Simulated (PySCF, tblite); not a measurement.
**C3H7FSeSi: geometry, infrared bands and NMR shifts**

Aim: predict the infrared bands and NMR shifts of C3H7FSeSi (`C=C[C@@H](F)[SiH2][SeH]`).

Computed with tblite 0.8.0 and PySCF 2.14.0, with density-fitted response routines of our own, on a single molecule in the gas phase. Atoms count from 0, in the outputs and in this text.

### 1 Starting geometry

13 atoms, charge 0, multiplicity 1; geometry from: force field or distance geometry start.

Bonds of the start (Å): C0–C1 1.33, C1–C2 1.49, C2–F3 1.38, C2–Si4 1.86, Si4–Se5 2.29, C0–H6 1.10, C0–H7 1.09, C1–H8 1.10, C2–H9 1.12, Si4–H10 1.47, Si4–H11 1.46, Se5–H12 1.54.

### 2 Geometry optimisation with GFN2-xTB

What the job is given:

```
{"job": {"kind": "relax", "xc": "GFN2-xTB", "basis": "xTB"}, "charge": 0, "multiplicity": 1}
C     -1.785000     1.006800     0.236400
C     -1.205400    -0.154100     0.516700
C     -0.312700    -0.739900    -0.525700
F     -0.415800     0.062100    -1.644700
Si     1.414100    -0.838400     0.155300
Se     2.671100     0.713700    -0.970800
H     -1.558800     1.411000    -0.758400
H     -2.446400     1.522100     0.937500
H     -1.350100    -0.659100     1.484200
H     -0.745400    -1.752100    -0.732600
H      1.324000    -0.463200     1.569800
H      1.981200    -2.166400    -0.026100
H      2.424800     2.057900    -0.259400
```

Run with:

```
> OMP_NUM_THREADS=1 python probes_run.py task.json out
```

One launch serves the whole session: the jobs run in the order shown.

What it wrote:

```text
step      E/eV     max force
  0    -533.07268    1.931
  1    -533.21403    0.978
  2    -533.30893    0.687
  3    -533.34175    0.805
  4    -533.37794    0.633
  5    -533.42737    0.496
  6    -533.44484    0.394
  7    -533.46215    0.374
  8    -533.47617    0.298
  9    -533.48987    0.342
 10    -533.50061    0.283
 11    -533.50812    0.231
 12    -533.51219    0.154
 13    -533.51475    0.144
 14    -533.51666    0.113
 15    -533.51795    0.077
 16    -533.51883    0.076
 17    -533.51964    0.091
 18    -533.52060    0.088
 19    -533.52158    0.088
 20    -533.52235    0.063
 21    -533.52292    0.061
 22    -533.52350    0.073
 23    -533.52417    0.098
 24    -533.52477    0.078
 25    -533.52522    0.072
 26    -533.52561    0.071
 27    -533.52607    0.071
 28    -533.52667    0.096
 29    -533.52751    0.091
 30    -533.52870    0.108
 31    -533.53039    0.124
 32    -533.53235    0.106
 33    -533.53394    0.088
 34    -533.53507    0.095
 35    -533.53633    0.134
 36    -533.53797    0.203
 37    -533.54119    0.171
 38    -533.54837    0.236
 39    -533.54898    0.136
 40    -533.55168    0.099
 41    -533.55361    0.311
 42    -533.55620    0.227
 43    -533.56221    0.171
 44    -533.56805    0.261
 45    -533.57414    0.207
 46    -533.56932    0.554
 47    -533.58311    0.179
 48    -533.58933    0.152
 49    -533.60343    0.471
 50    -533.61123    0.170
 51    -533.61658    0.143
 52    -533.62055    0.261
 53    -533.62363    0.115
 54    -533.62634    0.115
 55    -533.63023    0.123
 56    -533.63232    0.141
 57    -533.63487    0.145
 58    -533.63671    0.118
 59    -533.63812    0.093
 60    -533.63923    0.064
 61    -533.64017    0.078
 62    -533.64084    0.071
 63    -533.64139    0.067
 64    -533.64203    0.078
 65    -533.64283    0.078
 66    -533.64363    0.062
 67    -533.64427    0.061
 68    -533.64481    0.058
 69    -533.64545    0.062
 70    -533.64620    0.075
 71    -533.64696    0.075
 72    -533.64765    0.066
 73    -533.64839    0.074
 74    -533.64923    0.098
 75    -533.65031    0.087
 76    -533.65134    0.090
 77    -533.65185    0.052
 78    -533.65210    0.054
 79    -533.65235    0.044
 80    -533.65262    0.050
 81    -533.65297    0.047
 82    -533.65335    0.061
 83    -533.65378    0.071
 84    -533.65427    0.062
 85    -533.65486    0.070
 86    -533.65533    0.057
 87    -533.65564    0.040
 88    -533.65579    0.029
 89    -533.65595    0.032
 90    -533.65617    0.042
 91    -533.65642    0.041
 92    -533.65657    0.023
 93    -533.65664    0.019
 94    -533.65669    0.021
 95    -533.65678    0.021
 96    -533.65690    0.029
 97    -533.65701    0.021
 98    -533.65707    0.015
 99    -533.65710    0.015
100    -533.65713    0.015
101    -533.65716    0.017
102    -533.65721    0.021
103    -533.65726    0.025
104    -533.65733    0.026
105    -533.65741    0.021
106    -533.65746    0.015
107    -533.65749    0.013
108    -533.65751    0.015
109    -533.65756    0.023
110    -533.65766    0.035
111    -533.65783    0.043
112    -533.65808    0.038
113    -533.65827    0.037
114    -533.65839    0.036
115    -533.65850    0.035
116    -533.65872    0.046
117    -533.65909    0.059
118    -533.65953    0.050
119    -533.65978    0.029
120    -533.65985    0.018
121    -533.65986    0.025
122    -533.65989    0.011
123    -533.65990    0.008
```

Hardware: 1 thread of Arm Neoverse N1, shared host.

Relaxation path: (not every step is listed)

| step | energy from step 0 (eV) | largest force (eV/Å) |
| --- | --- | --- |
| 0 | 0.0000 | 1.9307 |
| 1 | -0.1413 | 0.9777 |
| 2 | -0.2363 | 0.6872 |
| 3 | -0.2691 | 0.8054 |
| 4 | -0.3053 | 0.6332 |
| 5 | -0.3547 | 0.4963 |
| 6 | -0.3722 | 0.3936 |
| 7 | -0.3895 | 0.3745 |
| 8 | -0.4035 | 0.2980 |
| 19 | -0.4489 | 0.0876 |
| 30 | -0.4560 | 0.1082 |
| 41 | -0.4809 | 0.3106 |
| 52 | -0.5479 | 0.2609 |
| 63 | -0.5687 | 0.0674 |
| 74 | -0.5765 | 0.0979 |
| 85 | -0.5822 | 0.0703 |
| 96 | -0.5842 | 0.0291 |
| 107 | -0.5848 | 0.0128 |
| 118 | -0.5869 | 0.0501 |
| 119 | -0.5871 | 0.0293 |
| 120 | -0.5872 | 0.0178 |
| 121 | -0.5872 | 0.0247 |
| 122 | -0.5872 | 0.0108 |
| 123 | -0.5872 | 0.0079 |

Close pairs (by a distance rule), those that changed most:

| bond | before (Å) | after (Å) | change (Å) |
| --- | --- | --- | --- |
| Se5–H12 | 1.541 | 1.434 | -0.107 |
| C2–Si4 | 1.859 | 1.935 | +0.076 |
| Si4–Se5 | 2.293 | 2.266 | -0.027 |
| C2–H9 | 1.120 | 1.094 | -0.026 |
| C0–H6 | 1.097 | 1.078 | -0.020 |
| C1–H8 | 1.101 | 1.081 | -0.020 |
| C0–H7 | 1.093 | 1.075 | -0.018 |
| Si4–H10 | 1.466 | 1.458 | -0.008 |

The final coordinates are the input of the step that follows.

### 3 Vibrational analysis with GFN2-xTB

What the job is given:

```
{"job": {"kind": "ir", "xc": "GFN2-xTB", "basis": "xTB"}, "charge": 0, "multiplicity": 1}
C     -1.566612     1.217086     0.210020
C     -1.188332    -0.023474     0.462669
C     -0.310236    -0.838151    -0.416581
F     -0.247276    -0.306781    -1.698149
Si     1.501086    -0.885928     0.262932
Se     2.316160     1.212655     0.004471
H     -1.290111     1.715304    -0.704538
H     -2.184289     1.771609     0.893731
H     -1.472706    -0.527229     1.376086
H     -0.707358    -1.850888    -0.531156
H      1.472423    -1.204517     1.685345
H      2.268081    -1.852274    -0.520131
H      1.404782     1.573075    -1.042426
```

What it wrote:

```text
mode    cm-1     km/mol
  1      30.2      0.67
  2      70.6      0.88
  3     108.6      2.93
  4     150.1     24.13
  5     201.0      0.93
  6     256.7      2.26
  7     316.1     16.97
  8     379.4     29.24
  9     461.6     59.24
 10     539.7      6.56
 11     560.4      9.34
 12     593.9     83.87
 13     613.6     58.47
 14     670.6    124.45
 15     745.3    285.80
 16     751.2    180.41
 17     888.4      8.73
 18     954.5     35.22
 19     980.1     12.98
 20    1011.2     19.76
 21    1091.2     15.49
 22    1135.3     46.23
 23    1270.2      5.75
 24    1285.1      7.75
 25    1406.4      0.29
 26    1700.7     13.28
 27    2104.5    224.87
 28    2276.9    259.49
 29    2308.9    236.94
 30    2925.2     33.72
 31    3066.8     22.02
 32    3107.5     10.34
 33    3139.8     32.67
```

Hardware: 1 thread of Arm Neoverse N1, shared host.

The strongest bands and the atoms that carry them (share of the mass-weighted mode):

| cm⁻¹ | km/mol | atoms |
| --- | --- | --- |
| 462 | 59.2 | H11 36 %, H10 36 %, Si4 17 % |
| 594 | 83.9 | H12 34 %, C1 16 %, H11 11 % |
| 671 | 124.5 | H12 29 %, H10 22 %, H11 12 %, C2 10 % |
| 745 | 285.8 | C2 22 %, H10 22 %, H11 18 %, Si4 11 % |
| 751 | 180.4 | H10 41 %, H11 38 % |
| 2104 | 224.9 | H12 99 % |
| 2277 | 259.5 | H11 96 % |
| 2309 | 236.9 | H10 96 % |

### 4 Nuclear shieldings: PBE0/pcSseg-1

Settings changed since step 3:

```diff
@@ -1,2 +1,2 @@
-{"job": {"kind": "ir", "xc": "GFN2-xTB", "basis": "xTB"}, "charge": 0, "multiplicity": 1}
+{"job": {"kind": "nmr", "xc": "PBE0", "basis": "pcSseg-1"}, "charge": 0, "multiplicity": 1}
 C     -1.566612     1.217086     0.210020
```

Level: GIAO PBE0/pcSseg-1 NMR shielding, non-relativistic, gas phase.

What it wrote:

```text
coarse grid: 51888 points
cycle   1  E = -2908.4120222423  dE = -4.554e-01  |g| = 8.107e-01  |ddm| = 3.326e+00
cycle   2  E = -2908.3788964556  dE =  3.313e-02  |g| = 7.699e-01  |ddm| = 9.506e-01
cycle   3  E = -2908.4622326821  dE = -8.334e-02  |g| = 2.416e-01  |ddm| = 6.977e-01
cycle   4  E = -2908.4719865801  dE = -9.754e-03  |g| = 5.739e-02  |ddm| = 1.861e-01
cycle   5  E = -2908.4726095943  dE = -6.230e-04  |g| = 1.760e-02  |ddm| = 5.353e-02
cycle   6  E = -2908.4726802163  dE = -7.062e-05  |g| = 3.764e-03  |ddm| = 1.505e-02
cycle   7  E = -2908.4726832799  dE = -3.064e-06  |g| = 9.678e-04  |ddm| = 4.116e-03
final grid: 107832 points
cycle   8  E = -2908.4726077668  dE = -5.182e-09  |g| = 1.168e-03  |ddm| = 3.211e-03
cycle   9  E = -2908.4726075416  dE =  2.252e-07  |g| = 1.523e-03  |ddm| = 2.395e-03
cycle  10  E = -2908.4726080999  dE = -5.583e-07  |g| = 1.781e-04  |ddm| = 1.349e-03
cycle  11  E = -2908.4726081080  dE = -8.034e-09  |g| = 2.897e-05  |ddm| = 1.615e-04
cycle  12  E = -2908.4726081081  dE = -1.410e-10  |g| = 9.470e-06  |ddm| = 2.468e-05
converged SCF energy = -2908.4726081081

GIAO shielding tensors (ppm)
atom      isotropic    diamagn.    paramagn.     s11        s22        s33       span
  0 C       66.337     253.774    -187.437    -46.013     65.163    179.861    225.874
  1 C       46.178     259.571    -213.393    -67.885     57.978    148.440    216.325
  2 C       97.032     246.312    -149.280     62.000     81.714    147.383     85.384
  3 F      423.641     475.947     -52.306    366.878    430.345    473.701    106.823
  4 Si     380.785     878.963    -498.178    340.058    385.050    417.248     77.189
  5 Se    2392.835    3001.891    -609.056   2142.348   2229.634   2806.523    664.175
  6 H       26.022      32.062      -6.040     21.732     25.454     30.880      9.148
  7 H       26.102      29.421      -3.319     23.180     25.748     29.378      6.198
  8 H       25.682      31.679      -5.997     23.752     25.894     27.400      3.648
  9 H       25.969      29.504      -3.536     22.871     25.015     30.019      7.148
 10 H       27.076      28.695      -1.619     23.710     24.155     33.364      9.655
 11 H       26.543      28.099      -1.555     22.050     24.202     33.378     11.328
 12 H       31.367      32.137      -0.771     20.227     26.915     46.958     26.731
```

Run time: 41 s. Hardware: 1 thread of Arm Neoverse N1, shared host; peak memory 0.71 GiB.

Shifts follow as δ = σ(reference) − σ, with reference shieldings (ppm) from runs at the same level and on the same kind of geometry: 1H TMS 31.72, 13C TMS 186.9, 29Si TMS 349.2, 19F CFCl3 170.9, 77Se Me2Se 1758. The references are single molecules in the gas phase, so shifts against H2O, NH3, PH3, H3PO4 or CFCl3 are not on the usual liquid scales and can be off by tens of ppm.

| atoms | environment | σ (ppm) | δ (ppm) |
| --- | --- | --- | --- |
| C1 | alkene CH | 46.2 | 140.7 |
| C0 | terminal =CH2 carbon | 66.3 | 120.6 |
| C2 | allylic sp3 CH bonded to F and Si | 97.0 | 89.9 |
| H8 | hydrogen on an alkene CH | 25.68 | 6.03 |
| H9 | hydrogen on an allylic sp3 CH bonded to F and Si | 25.97 | 5.75 |
| H6 | hydrogen on a terminal =CH2 carbon | 26.02 | 5.70 |
| H7 | hydrogen on a terminal =CH2 carbon | 26.10 | 5.62 |
| H11 | hydrogen on a silicon bonded to C, Se | 26.54 | 5.17 |
| H10 | hydrogen on a silicon bonded to C, Se | 27.08 | 4.64 |
| H12 | hydrogen on a selenium bonded to Si | 31.37 | 0.35 |
| F3 | fluorine on an sp3 carbon | 423.6 | -252.7 |
| Si4 | silicon bonded to C, Se, 2 H | 380.8 | -31.6 |
| Se5 | selenium bonded to Si, H | 2393 | -635 |

The run also stored atomic charges by several schemes (e):

| atoms | Mulliken | IAO | Hirshfeld | ESP fit |
| --- | --- | --- | --- | --- |
| C0 | -0.13 | -0.31 | -0.10 | -0.58 |
| C1 | -0.28 | -0.16 | -0.06 | -0.01 |
| C2 | -0.03 | -0.08 | -0.02 | -0.19 |
| F3 | -0.33 | -0.32 | -0.10 | -0.16 |
| Si4 | 0.67 | 0.63 | 0.29 | 0.27 |
| Se5 | -0.42 | -0.22 | -0.10 | -0.25 |

Mayer bond orders: C0–C1 1.96, C1–C2 1.03, C2–F3 0.85, C2–Si4 0.84, Si4–Se5 0.99.

### 5 Results

| quantity | value |
| --- | --- |
| strongest single infrared mode (GFN2-xTB) | 745 cm⁻¹, 286 km/mol |
| zero-point energy (GFN2-xTB) | 53.0 kcal/mol |
| 13C shifts against TMS (PBE0/pcSseg-1) | 140.7, 120.6, 89.9 ppm |
| 1H shifts against TMS (PBE0/pcSseg-1) | 6.03, 5.75, 5.70, 5.62, 5.17, 4.64, 0.35 ppm |
| 19F shifts against CFCl3 (PBE0/pcSseg-1) | -252.7 ppm |
| 29Si shifts against TMS (PBE0/pcSseg-1) | -31.6 ppm |
| 77Se shifts against Me2Se (PBE0/pcSseg-1) | -635 ppm |

The optimisation took 123 steps and gained 0.587 eV; among the close pairs (by a distance rule), Se5–H12 changed most, from 1.541 to 1.434 Å. All 33 modes are real, so the xTB geometry is a minimum. The strongest single mode, at 745 cm⁻¹, is spread over several atoms, C2, H10, H11, Si4 among them. GFN2-xTB is a fitted tight-binding method: band positions and strengths are rough. Its intensities can rank the bands wrongly. C1 (alkene CH) lies farthest downfield among carbon, at 140.7 ppm; as expected for a trigonal carbon in a double bond. The most deshielded hydrogen is H8 (hydrogen on an alkene CH), at 6.03 ppm: olefinic region. At PBE0/pcSseg-1: The widest tensor belongs to Se5: span 664 ppm, with a paramagnetic part of -609 ppm. Spin-orbit coupling is left out, which matters for shieldings and couplings at and beside the heavy atoms.
